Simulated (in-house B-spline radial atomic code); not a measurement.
**Rg¹¹⁰⁺: excited configurations in jj coupling**

How much energy does it take to promote electrons of Rg¹¹⁰⁺ to other shells? Each configuration is solved by itself and compared with the reference.

The numbers are computed with in-house B-spline radial atomic code version 1 (Dirac-Hartree-Fock, average of configuration, Fermi nucleus, basis-set limit), except any that are marked as measured or tabulated.

### Step 1. Starting point

```
element       : roentgenium (Z = 111)
charge        : +110
electrons     : 1
configuration : 1s1
Hamiltonian   : Dirac-Coulomb
nucleus       : Fermi, rms radius 6.052 fm
```


Settings of the run:

```ini
Z = 111
electrons = 1.0
configuration = 1s1
hamiltonian = dirac
method = hf
spin_polarised = False
nucleus = fermi
rms_radius = 6.0522139476378785
mass_number = 282
atomic_mass = 282.169343
speed_of_light = 137.035999084
```

From the earlier run of the reference: total energy -7710.439213 hartree. Levels, eight at most:

```tsv
orbital	occupation	energy (eV)	<r> (bohr)
1s1/2	1	-209811.7	0.009887
```

### Step 2. 4d+1

In configurations, a minus sign after the shell means j = l − 1/2 and a plus sign j = l + 1/2; the count of electrons follows.

Changes to the settings of step 1:

```diff
@@ -2,3 +2,3 @@
 electrons = 1.0
-configuration = 1s1
+configuration = 4d+1
 hamiltonian = dirac
```

Results of the run (chosen fields of its result record, rounded):

```text
{
  "status": "converged",
  "scf [iteration, energy, orbital gradient]": [
    [1, -394.615743975, 1.56e-09],
    [2, -394.615743975, 1.56e-09]
  ],
  "energy [hartree]": {"total": -394.615743975, "kinetic": 414.570413914, "nuclear": -809.186157889},
  "qed [hartree]": {"uehling": -2.507531e-05, "wichmann_kroll": 6.422409e-06},
  "recoil [hartree]": 0.0007671927,
  "orbitals [hartree, bohr; first row names the columns]": [
    ["name", "occ", "eps", "<r>"],
    ["4d5/2", 1.0, -394.61574, 0.18255]
  ],
  "sum_r [bohr^k]": {"-1": 7.289965, "1": 0.1825495, "2": 0.03830054},
  "energy_minus_base [hartree]": 7315.82347
}
```

Run time: 0.05 s. Hardware: 1 thread, shared host.

energy_minus_base is the energy less that of the reference run.

Radial density 4πr²n(r) and radial functions P(r) = rR(r):

```tsv
r (bohr)	4πr²n	4d5/2
0.000862	1.190e-08	0.0001
0.00122	8.610e-08	0.0003
0.00173	6.235e-07	0.0008
0.00245	4.410e-06	0.0021
0.00346	3.001e-05	0.0054
0.00491	0.0002031	0.0141
0.00695	0.001294	0.0356
0.00984	0.007727	0.0870
0.0139	0.04150	0.2017
0.0197	0.1971	0.4393
0.0279	0.7591	0.8616
0.0395	2.129	1.4412
0.0560	3.540	1.8523
0.0793	1.947	1.3541
0.112	0.2647	-0.4874
0.159	5.984	-2.4445
0.225	5.389	-2.3152
0.319	0.6691	-0.8150
0.451	0.008059	-0.0894
0.639	3.910e-06	-0.0020
```

On the record's full grid the radial density has clear maxima near r = 0.056, 0.19 bohr.

X-ray form factor of the spherical density:

```tsv
sinθ/λ (1/Å)	f (electrons)
0	1.000
0.1	0.997
0.2	0.989
0.3	0.975
0.4	0.956
0.6	0.903
0.8	0.833
1	0.750
1.4	0.562
1.8	0.374
2.5	0.125
4	0.018
6	0.072
```

### Step 3. Configuration 2s1

Changes to the settings of step 2:

```diff
@@ -2,3 +2,3 @@
 electrons = 1.0
-configuration = 4d+1
+configuration = 2s1
 hamiltonian = dirac
```

Result record:

```text
{
  "status": "converged",
  "scf [iteration, energy, orbital gradient]": [
    [1, -2040.86200494, 7.25e-09],
    [2, -2040.86200494, 7.47e-09]
  ],
  "energy [hartree]": {"total": -2040.86200494, "kinetic": 3675.81292933, "nuclear": -5716.67493428, "coulomb": -1.7763568394e-15},
  "qed [hartree]": {"uehling": -2.308372, "wichmann_kroll": 0.1330624},
  "recoil [hartree]": 0.003967745,
  "orbitals [hartree, bohr; first row names the columns]": [
    ["name", "occ", "eps", "<r>"],
    ["2s1/2", 1.0, -2040.862, 0.038959]
  ],
  "sum_r [bohr^k]": {"-1": 51.57259, "1": 0.03895899, "2": 0.001869066},
  "energy_minus_base [hartree]": 5669.57721
}
```

Run time: 0.08 s. Hardware: 1 thread, shared host.

### Step 4. Configuration 3s1

Changes to the settings of step 3:

```diff
@@ -2,3 +2,3 @@
 electrons = 1.0
-configuration = 2s1
+configuration = 3s1
 hamiltonian = dirac
```

Result record:

```text
{
  "status": "converged",
  "scf [iteration, energy, orbital gradient]": [
    [1, -854.35430974, 6.06e-09],
    [2, -854.35430974, 6.25e-09]
  ],
  "energy [hartree]": {"total": -854.35430974, "kinetic": 1384.93930944, "nuclear": -2239.29361918},
  "qed [hartree]": {"uehling": -0.6766469, "wichmann_kroll": 0.03834523},
  "recoil [hartree]": 0.001660994,
  "orbitals [hartree, bohr; first row names the columns]": [
    ["name", "occ", "eps", "<r>"],
    ["3s1/2", 1.0, -854.35431, 0.095394]
  ],
  "sum_r [bohr^k]": {"-1": 20.19503, "1": 0.09539408, "2": 0.01057448},
  "energy_minus_base [hartree]": 6856.0849
}
```

It took 0.04 s on 1 thread, shared host.

### Step 5. Run with 4f+1

Changes to the settings of step 4:

```diff
@@ -2,3 +2,3 @@
 electrons = 1.0
-configuration = 3s1
+configuration = 4f+1
 hamiltonian = dirac
```

Result record:

```text
{
  "status": "converged",
  "scf [iteration, energy, orbital gradient]": [
    [1, -389.061549159, 7.22e-10],
    [2, -389.061549159, 7.74e-10]
  ],
  "energy [hartree]": {"total": -389.061549159, "kinetic": 397.292680371, "nuclear": -786.35422953, "coulomb": -4.4408920985e-16},
  "qed [hartree]": {"uehling": -9.332737e-08, "wichmann_kroll": 2.587558e-07},
  "recoil [hartree]": 0.0007563945,
  "orbitals [hartree, bohr; first row names the columns]": [
    ["name", "occ", "eps", "<r>"],
    ["4f7/2", 1.0, -389.06155, 0.15918]
  ],
  "sum_r [bohr^k]": {"-1": 7.084272, "1": 0.1591758, "2": 0.02820496},
  "energy_minus_base [hartree]": 7321.37766
}
```

Run time: 0.04 s. Hardware: 1 thread, shared host.

### Step 6. Run with 4p+1

Changes to the settings of step 5:

```diff
@@ -2,3 +2,3 @@
 electrons = 1.0
-configuration = 4f+1
+configuration = 4p+1
 hamiltonian = dirac
```

Result record:

```text
{
  "status": "converged",
  "scf [iteration, energy, orbital gradient]": [
    [1, -406.668567422, 4.44e-09],
    [2, -406.668567422, 4.33e-09]
  ],
  "energy [hartree]": {"total": -406.668567422, "kinetic": 454.20272871, "nuclear": -860.871296132, "coulomb": -4.4408920985e-16},
  "qed [hartree]": {"uehling": -0.002640865, "wichmann_kroll": 0.0003791352},
  "recoil [hartree]": 0.0007906252,
  "orbitals [hartree, bohr; first row names the columns]": [
    ["name", "occ", "eps", "<r>"],
    ["4p3/2", 1.0, -406.66857, 0.19385]
  ],
  "sum_r [bohr^k]": {"-1": 7.755597, "1": 0.1938525, "2": 0.0429822},
  "energy_minus_base [hartree]": 7303.77065
}
```

Run time: 0.04 s. Hardware: 1 thread, shared host.

### Step 7. The excitation energies

| net move | configuration | energy above the reference (eV) | largest <r> (bohr) |
| --- | --- | --- | --- |
| 1s → 2s | 2s1 | 154277.1 | 0.0390 |
| 1s → 3s | 3s1 | 186563.6 | 0.0954 |
| 1s → 4p3/2 | 4p+1 | 198745.7 | 0.194 |
| 1s → 4d5/2 | 4d+1 | 199073.7 | 0.183 |
| 1s → 4f7/2 | 4f+1 | 199224.8 | 0.159 |

**Reading.** The lowest of them is 1s → 2s at 154277.1 eV and the highest 1s → 4f7/2 at 199224.8 eV. 
